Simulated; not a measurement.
# Zn started in the widest void in zincblende MgS, 65 atoms, charge +2, part 2 of 2

PAW. Earlier steps stand in the parts before.

## Step 4: The band

Contents of in.yaml:

```yaml
crystal:
  lattice:
    - [11.303065, 0.000000, 0.000000]
    - [0.000000, 11.303065, 0.000000]
    - [0.000000, 0.000000, 11.303065]
  atoms:
    - { symbol: Mg, position: [0.999476, 0.999689, 0.999973] }
    - { symbol: Mg, position: [0.996724, 0.996862, 0.498602] }
    - { symbol: Mg, position: [0.996613, 0.498393, 0.996879] }
    - { symbol: Mg, position: [0.002126, 0.500499, 0.500937] }
    - { symbol: Mg, position: [0.498115, 0.996856, 0.996890] }
    - { symbol: Mg, position: [0.500232, 0.002372, 0.501031] }
    - { symbol: Mg, position: [0.500614, 0.500640, 0.002871] }
    - { symbol: Mg, position: [0.516131, 0.516251, 0.516828] }
    - { symbol: Mg, position: [0.249223, 0.249376, 0.003008] }
    - { symbol: Mg, position: [0.234110, 0.234581, 0.515005] }
    - { symbol: Mg, position: [0.251482, 0.753561, 0.996810] }
    - { symbol: Mg, position: [0.249327, 0.747728, 0.501266] }
    - { symbol: Mg, position: [0.753358, 0.251584, 0.997072] }
    - { symbol: Mg, position: [0.747745, 0.249402, 0.501403] }
    - { symbol: Mg, position: [0.750155, 0.750283, 0.000299] }
    - { symbol: Mg, position: [0.753463, 0.753678, 0.498923] }
    - { symbol: Mg, position: [0.249341, 0.002327, 0.249770] }
    - { symbol: Mg, position: [0.251526, 0.996988, 0.753634] }
    - { symbol: Mg, position: [0.233932, 0.516441, 0.234533] }
    - { symbol: Mg, position: [0.249645, 0.500365, 0.748078] }
    - { symbol: Mg, position: [0.753176, 0.996772, 0.252118] }
    - { symbol: Mg, position: [0.750100, 0.999740, 0.750722] }
    - { symbol: Mg, position: [0.747973, 0.500774, 0.249918] }
    - { symbol: Mg, position: [0.753261, 0.498332, 0.754092] }
    - { symbol: Mg, position: [0.002012, 0.249519, 0.249745] }
    - { symbol: Mg, position: [0.996887, 0.251682, 0.753646] }
    - { symbol: Mg, position: [0.996582, 0.753563, 0.252084] }
    - { symbol: Mg, position: [0.999709, 0.750143, 0.750520] }
    - { symbol: Mg, position: [0.516151, 0.234193, 0.234984] }
    - { symbol: Mg, position: [0.500365, 0.249684, 0.748050] }
    - { symbol: Mg, position: [0.500652, 0.748206, 0.249693] }
    - { symbol: Mg, position: [0.498221, 0.753367, 0.754012] }
    - { symbol: S, position: [0.125015, 0.125246, 0.125747] }
    - { symbol: S, position: [0.115622, 0.115766, 0.634613] }
    - { symbol: S, position: [0.115053, 0.635033, 0.115464] }
    - { symbol: S, position: [0.125350, 0.624479, 0.625209] }
    - { symbol: S, position: [0.634588, 0.115345, 0.115656] }
    - { symbol: S, position: [0.624477, 0.125383, 0.625269] }
    - { symbol: S, position: [0.624682, 0.624754, 0.126026] }
    - { symbol: S, position: [0.635143, 0.635262, 0.635629] }
    - { symbol: S, position: [0.375007, 0.375214, 0.142048] }
    - { symbol: S, position: [0.375055, 0.375129, 0.609105] }
    - { symbol: S, position: [0.374916, 0.875169, 0.128353] }
    - { symbol: S, position: [0.374986, 0.875009, 0.622579] }
    - { symbol: S, position: [0.874989, 0.375196, 0.128370] }
    - { symbol: S, position: [0.874949, 0.375193, 0.622631] }
    - { symbol: S, position: [0.874848, 0.875147, 0.125272] }
    - { symbol: S, position: [0.875211, 0.875402, 0.625800] }
    - { symbol: S, position: [0.375114, 0.140836, 0.375177] }
    - { symbol: S, position: [0.374885, 0.128456, 0.875508] }
    - { symbol: S, position: [0.375238, 0.609179, 0.375508] }
    - { symbol: S, position: [0.374988, 0.621863, 0.875636] }
    - { symbol: S, position: [0.874861, 0.128289, 0.375519] }
    - { symbol: S, position: [0.875036, 0.124903, 0.875243] }
    - { symbol: S, position: [0.875057, 0.622234, 0.375599] }
    - { symbol: S, position: [0.874930, 0.625515, 0.875524] }
    - { symbol: S, position: [0.140519, 0.375479, 0.374975] }
    - { symbol: S, position: [0.128246, 0.375107, 0.875593] }
    - { symbol: S, position: [0.128243, 0.875028, 0.375543] }
    - { symbol: S, position: [0.124638, 0.875197, 0.875154] }
    - { symbol: S, position: [0.609161, 0.375367, 0.375735] }
    - { symbol: S, position: [0.621846, 0.375048, 0.875631] }
    - { symbol: S, position: [0.621908, 0.875208, 0.375666] }
    - { symbol: S, position: [0.625220, 0.875090, 0.875633] }
    - { symbol: Zn, position: [0.375878, 0.376535, 0.374597] }
  symmetry: { detect: false }
kpoints:
  mp_grid: { grid: [1, 1, 1], shift: [0.25, 0.25, 0.25] }
hamiltonian:
  xc: pbesol
total_charge: 2
scf:
  occupations: { method: fermi_dirac, width: 0.01 }
neb:
  images: 5
  f_tol: 0.06
  max_iterations: 90
  relax_end_points: true
  final_atoms:
    - { symbol: Mg, position: [0.999476, 0.999689, 0.999973] }
    - { symbol: Mg, position: [0.996724, 0.996862, 0.498602] }
    - { symbol: Mg, position: [0.996613, 0.498393, 0.996879] }
    - { symbol: Mg, position: [0.002126, 0.500499, 0.500937] }
    - { symbol: Mg, position: [0.498115, 0.996856, 0.996890] }
    - { symbol: Mg, position: [0.500232, 0.002372, 0.501031] }
    - { symbol: Mg, position: [0.500614, 0.500640, 0.002871] }
    - { symbol: Mg, position: [0.516131, 0.516251, 0.516828] }
    - { symbol: Mg, position: [0.249223, 0.249376, 0.003008] }
    - { symbol: Mg, position: [0.234110, 0.234581, 0.515005] }
    - { symbol: Mg, position: [0.251482, 0.753561, 0.996810] }
    - { symbol: Mg, position: [0.249327, 0.747728, 0.501266] }
    - { symbol: Mg, position: [0.753358, 0.251584, 0.997072] }
    - { symbol: Mg, position: [0.747745, 0.249402, 0.501403] }
    - { symbol: Mg, position: [0.750155, 0.750283, 0.000299] }
    - { symbol: Mg, position: [0.753463, 0.753678, 0.498923] }
    - { symbol: Mg, position: [0.249341, 0.002327, 0.249770] }
    - { symbol: Mg, position: [0.251526, 0.996988, 0.753634] }
    - { symbol: Mg, position: [0.233932, 0.516441, 0.234533] }
    - { symbol: Mg, position: [0.249645, 0.500365, 0.748078] }
    - { symbol: Mg, position: [0.753176, 0.996772, 0.252118] }
    - { symbol: Mg, position: [0.750100, 0.999740, 0.750722] }
    - { symbol: Mg, position: [0.747973, 0.500774, 0.249918] }
    - { symbol: Mg, position: [0.753261, 0.498332, 0.754092] }
    - { symbol: Mg, position: [0.002012, 0.249519, 0.249745] }
    - { symbol: Mg, position: [0.996887, 0.251682, 0.753646] }
    - { symbol: Mg, position: [0.996582, 0.753563, 0.252084] }
    - { symbol: Mg, position: [0.999709, 0.750143, 0.750520] }
    - { symbol: Mg, position: [0.516151, 0.234193, 0.234984] }
    - { symbol: Mg, position: [0.500365, 0.249684, 0.748050] }
    - { symbol: Mg, position: [0.500652, 0.748206, 0.249693] }
    - { symbol: Mg, position: [0.498221, 0.753367, 0.754012] }
    - { symbol: S, position: [0.125015, 0.125246, 0.125747] }
    - { symbol: S, position: [0.115622, 0.115766, 0.634613] }
    - { symbol: S, position: [0.115053, 0.635033, 0.115464] }
    - { symbol: S, position: [0.125350, 0.624479, 0.625209] }
    - { symbol: S, position: [0.634588, 0.115345, 0.115656] }
    - { symbol: S, position: [0.624477, 0.125383, 0.625269] }
    - { symbol: S, position: [0.624682, 0.624754, 0.126026] }
    - { symbol: S, position: [0.635143, 0.635262, 0.635629] }
    - { symbol: S, position: [0.375007, 0.375214, 0.142048] }
    - { symbol: S, position: [0.375055, 0.375129, 0.609105] }
    - { symbol: S, position: [0.374916, 0.875169, 0.128353] }
    - { symbol: S, position: [0.374986, 0.875009, 0.622579] }
    - { symbol: S, position: [0.874989, 0.375196, 0.128370] }
    - { symbol: S, position: [0.874949, 0.375193, 0.622631] }
    - { symbol: S, position: [0.874848, 0.875147, 0.125272] }
    - { symbol: S, position: [0.875211, 0.875402, 0.625800] }
    - { symbol: S, position: [0.375114, 0.140836, 0.375177] }
    - { symbol: S, position: [0.374885, 0.128456, 0.875508] }
    - { symbol: S, position: [0.375238, 0.609179, 0.375508] }
    - { symbol: S, position: [0.374988, 0.621863, 0.875636] }
    - { symbol: S, position: [0.874861, 0.128289, 0.375519] }
    - { symbol: S, position: [0.875036, 0.124903, 0.875243] }
    - { symbol: S, position: [0.875057, 0.622234, 0.375599] }
    - { symbol: S, position: [0.874930, 0.625515, 0.875524] }
    - { symbol: S, position: [0.140519, 0.375479, 0.374975] }
    - { symbol: S, position: [0.128246, 0.375107, 0.875593] }
    - { symbol: S, position: [0.128243, 0.875028, 0.375543] }
    - { symbol: S, position: [0.124638, 0.875197, 0.875154] }
    - { symbol: S, position: [0.609161, 0.375367, 0.375735] }
    - { symbol: S, position: [0.621846, 0.375048, 0.875631] }
    - { symbol: S, position: [0.621908, 0.875208, 0.375666] }
    - { symbol: S, position: [0.625220, 0.875090, 0.875633] }
    - { symbol: Zn, position: [0.500878, 0.501535, 0.249597] }
```

Launch:

```sh
dft run in.yaml --threads 8 --pin off --max-ram 118750MiB --runs-dir r --events-out ev --progress --plain --backend cuda --devices 0, --max-vram 170GiB
```

Only the run's report was kept, not its log:

```tsv
item	value
plane waves	28257
k points	1
bands	326
electrons	522
SCF iterations of the last step	7
free energy (eV)	-92881.7471
E at zero smearing (eV)	-92881.7471
Fermi energy (eV)	4.577
largest force (eV/Å)	0.031 on atom 61
```

Wall time 19 s (1 × NVIDIA GB200 with 8 threads of Arm Neoverse-V2, shared host); peak host memory 2.9 GiB.

Images of the final band:

```tsv
image	path (Å)	energy (eV)	Zn65: x	y	z (Å)
0	0.00	0.000	4.249	4.255	4.236
1	0.57	0.026	4.502	4.506	3.985
2	1.04	-0.021	4.742	4.745	3.743
3	1.51	-0.203	4.994	4.996	3.489
4	1.98	-0.491	5.248	5.250	3.233
5	2.45	-0.858	5.490	5.492	2.990
6	2.92	-0.986	5.650	5.652	2.830
```

At the highest image the nearest atoms to Zn65 are S51 at 2.41 Å, S61 at 2.41 Å, S41 at 2.41 Å, Mg19 at 2.70 Å, Mg29 at 2.70 Å.

The barrier read from these images is 0.03 eV, at the single k point (¼, ¼, ¼) in a cell of 65 atoms.

## Step 5: HSE06 on the same atoms

Contents of in.yaml:

```yaml
crystal:
  lattice:
    - [11.303065, 0.000000, 0.000000]
    - [0.000000, 11.303065, 0.000000]
    - [0.000000, 0.000000, 11.303065]
  atoms:
    - { symbol: Mg, position: [0.999766, 0.999952, 0.999540] }
    - { symbol: Mg, position: [0.999946, 0.000140, 0.499000] }
    - { symbol: Mg, position: [0.995579, 0.498266, 0.996853] }
    - { symbol: Mg, position: [0.999937, 0.499068, 0.500743] }
    - { symbol: Mg, position: [0.498086, 0.995782, 0.996863] }
    - { symbol: Mg, position: [0.498904, 0.000066, 0.500749] }
    - { symbol: Mg, position: [0.501492, 0.501660, 0.001855] }
    - { symbol: Mg, position: [0.515796, 0.515978, 0.524619] }
    - { symbol: Mg, position: [0.245954, 0.246132, 0.003717] }
    - { symbol: Mg, position: [0.244049, 0.244165, 0.506312] }
    - { symbol: Mg, position: [0.250911, 0.754908, 0.995450] }
    - { symbol: Mg, position: [0.246049, 0.746762, 0.504374] }
    - { symbol: Mg, position: [0.754720, 0.251095, 0.995475] }
    - { symbol: Mg, position: [0.746565, 0.246247, 0.504360] }
    - { symbol: Mg, position: [0.750467, 0.750650, 0.999940] }
    - { symbol: Mg, position: [0.755112, 0.755272, 0.499385] }
    - { symbol: Mg, position: [0.249497, 0.999967, 0.251193] }
    - { symbol: Mg, position: [0.251085, 0.000072, 0.750400] }
    - { symbol: Mg, position: [0.226012, 0.515354, 0.235190] }
    - { symbol: Mg, position: [0.249713, 0.499167, 0.750345] }
    - { symbol: Mg, position: [0.753338, 0.995839, 0.252031] }
    - { symbol: Mg, position: [0.750686, 0.000132, 0.750411] }
    - { symbol: Mg, position: [0.748767, 0.501772, 0.248828] }
    - { symbol: Mg, position: [0.753533, 0.498469, 0.754972] }
    - { symbol: Mg, position: [0.999843, 0.249684, 0.251195] }
    - { symbol: Mg, position: [0.999883, 0.251267, 0.750402] }
    - { symbol: Mg, position: [0.995621, 0.753517, 0.252037] }
    - { symbol: Mg, position: [0.999944, 0.750870, 0.750410] }
    - { symbol: Mg, position: [0.515116, 0.226193, 0.235276] }
    - { symbol: Mg, position: [0.498996, 0.249893, 0.750338] }
    - { symbol: Mg, position: [0.501624, 0.748967, 0.248809] }
    - { symbol: Mg, position: [0.498290, 0.753708, 0.754992] }
    - { symbol: S, position: [0.123540, 0.123702, 0.128635] }
    - { symbol: S, position: [0.123149, 0.123337, 0.627187] }
    - { symbol: S, position: [0.113719, 0.636814, 0.113543] }
    - { symbol: S, position: [0.123656, 0.621772, 0.626768] }
    - { symbol: S, position: [0.636593, 0.113944, 0.113580] }
    - { symbol: S, position: [0.621591, 0.123832, 0.626755] }
    - { symbol: S, position: [0.624850, 0.625017, 0.125667] }
    - { symbol: S, position: [0.637382, 0.637568, 0.637149] }
    - { symbol: S, position: [0.375190, 0.375384, 0.141509] }
    - { symbol: S, position: [0.377467, 0.377648, 0.615509] }
    - { symbol: S, position: [0.374793, 0.874212, 0.127911] }
    - { symbol: S, position: [0.374139, 0.873037, 0.623155] }
    - { symbol: S, position: [0.874051, 0.374968, 0.127934] }
    - { symbol: S, position: [0.872869, 0.374322, 0.623132] }
    - { symbol: S, position: [0.875075, 0.875271, 0.124631] }
    - { symbol: S, position: [0.877524, 0.877708, 0.625307] }
    - { symbol: S, position: [0.377053, 0.134648, 0.373174] }
    - { symbol: S, position: [0.374094, 0.127629, 0.877395] }
    - { symbol: S, position: [0.375474, 0.609450, 0.375253] }
    - { symbol: S, position: [0.374885, 0.622520, 0.876373] }
    - { symbol: S, position: [0.872853, 0.127626, 0.376311] }
    - { symbol: S, position: [0.877272, 0.125402, 0.873111] }
    - { symbol: S, position: [0.874180, 0.622616, 0.375716] }
    - { symbol: S, position: [0.875228, 0.626178, 0.875443] }
    - { symbol: S, position: [0.134600, 0.377248, 0.373158] }
    - { symbol: S, position: [0.127440, 0.374273, 0.877403] }
    - { symbol: S, position: [0.127409, 0.873018, 0.376317] }
    - { symbol: S, position: [0.125212, 0.877464, 0.873101] }
    - { symbol: S, position: [0.609197, 0.375662, 0.375265] }
    - { symbol: S, position: [0.622355, 0.375065, 0.876364] }
    - { symbol: S, position: [0.622478, 0.874349, 0.375709] }
    - { symbol: S, position: [0.625994, 0.875421, 0.875452] }
    - { symbol: Zn, position: [0.398328, 0.398629, 0.352592] }
  symmetry: { detect: false }
kpoints:
  mp_grid: { grid: [1, 1, 1], shift: [0.25, 0.25, 0.25] }
hamiltonian:
  xc: hse06
total_charge: 2
scf:
  occupations: { method: fermi_dirac, width: 0.01 }
output:
  forces: true
  eigenvalues: true
  populations: true
  charged_corrections: { epsilon: 8 }
  eigenstates: { kpoints: [[0.25, 0.25, 0.25]], e_range: [-6.0, 6.0], localisation: true }
```

Launch:

```sh
dft run in.yaml --threads 8 --pin off --max-ram 118750MiB --runs-dir r --events-out ev --progress --plain --backend cuda --devices 0, --max-vram 170GiB
```

The log of this run was not kept. Its report gave:

```tsv
item	value
plane waves	28257
k points	1
bands	326
electrons	522
SCF iterations	20
outer exchange loops	3
free energy (eV)	-93878.4585
E at zero smearing (eV)	-93878.4585
Fermi energy (eV)	4.501
largest force (eV/Å)	0.105 on atom 40
monopole term (eV)	0.904
```

Wall time 18 s (1 × NVIDIA GB200 with 8 threads of Arm Neoverse-V2, shared host); peak host memory 3.9 GiB.

Top filled level 2.588 eV, lowest empty level 6.410 eV: 3.82 eV apart at the single k point (¼, ¼, ¼).

The states next to the gap (eigenstates.tsv), from the top filled level:

```tsv
level (eV)	spin	filling	atoms sharing it	main element	its share	largest atom
-0.25	both	2.00	29.8	S	0.84	–
-0.23	both	2.00	19.8	S	0.83	–
-0.11	both	2.00	24.5	S	0.85	–
-0.11	both	2.00	30.7	S	0.85	–
-0.10	both	2.00	26.5	S	0.85	–
-0.01	both	2.00	34.2	S	0.86	–
0.00	both	2.00	33.6	S	0.86	–
3.82	both	0.00	6.9	S	0.42	Zn65 (0.35)
```

## Step 6: Summary of results

What follows sums up all 2 parts.

```
                   level        time  top filled to lowest empty (eV)
      PBEsol, relaxation   4 s (GPU)                             2.71
                   HSE06  17 s (GPU)                             3.90
HSE06, at the band's top  18 s (GPU)                             3.82
```

```
                   quantity                             value
                 relaxation  4 recorded steps, 2.15 eV gained
              largest shift                      0.35 Å (Mg8)
barrier forwards, backwards                     0.03, 1.01 eV
                       jump                      Zn by 2.43 Å
            band iterations                                 5
    top less start by HSE06                           0.03 eV
```

Relaxation gains 2.15 eV, with shifts up to 0.35 Å (Mg8). The PBEsol barrier is 0.03 eV forwards and 1.01 eV back, about 1 times kT at 300 K, without charge corrections. The cell's size and k points aren't converged for it. The top is a first-order saddle. On the same two geometries HSE06 gives 0.03 eV. At the same k points, PBEsol gives a spacing 1.19 eV smaller than the 3.90 eV of HSE06. In a defect cell this spacing can involve defect levels, so it need not be the gap.
